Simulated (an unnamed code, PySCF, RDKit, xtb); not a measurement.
**C5H8AlN: which of the isomers drawn lies lowest?**

Which of a sample of isomers of C5H8AlN is the most stable in the gas at 298.15 K, and what are its properties? The sample is small against all isomers, and the most stable one of this formula need not be in it.

Plan: many cheap relaxations first (GFN2-xTB), then density-functional screening, relaxation at r2SCAN-D4/def2-SVP, vibrations (at GFN2-xTB) and a final energy. The numbers are computed, not measured.

## Step 1: Possible bonding patterns

Isomers were taken from a list of plausible structures; this is a sample, not all of them. That gives 4 candidates.

| label | SMILES | spin |
| --- | --- | --- |
| c111 | C=[CH][Al]([CH3])[CH2]C#N | singlet |
| c215 | C=C[CH2][AlH][CH2]C#N | singlet |
| c625 | C=C[C@@H](C#N)[AlH][CH3] | singlet |
| c798 | C=C[CH2][Al]([CH3])[C]#N | singlet |

Candidates are built by distance geometry, with a force field where one applies, in up to four conformers (letters a to d).

Q: Predict the outcome of this search (final energies at CCSD(T)/def2-SVP + MP2/def2-TZVPP - MP2/def2-SVP).

| quantity | value |
| --- | --- |
| lowest structure found | C=C[CH2][Al]([CH3])[C]#N, singlet |
| next finalist | C=[CH][Al]([CH3])[CH2]C#N, singlet, 8.0 kcal/mol higher in G |
| share at equilibrium, among the finalists | 100.0 % |
| dipole moment (PBE0/def2-SVPD) | 3.77 D |
| HOMO energy (PBE0/def2-SVPD) | -7.11 eV |
| LUMO energy (PBE0/def2-SVPD) | -1.83 eV |
| HOMO–LUMO gap (PBE0/def2-SVPD) | 5.29 eV |
| lowest excitation (TD-PBE0/def2-SVPD) | 4.17 eV (f = 0.001) |
| strongest of the states computed, same level | 6.52 eV (f = 0.179) |
| lowest triplet excitation, same level, Tamm-Dancoff | 3.93 eV |
| vertical ionisation energy | 9.03 eV |
| vertical electron affinity | 0.33 eV |
| vertical triplet less singlet | +3.96 eV |

The search ends on `C=C[CH2][Al]([CH3])[C]#N`. Among the finalists first place is clear (8.0 kcal/mol); structures outside the list aren't covered. r2SCAN-D4/def2-SVP, relaxed, HF/def2-SVP and MP2/def2-SVP already put its bonding pattern lowest among the structures in one piece. 4 minima inside the window were never screened. Lowest found is not proven lowest: the search is finite, and each finalist counts with one conformer. Only 4 drawn patterns were tried, so whole families of isomers are missing, and the result ranks this sample alone.
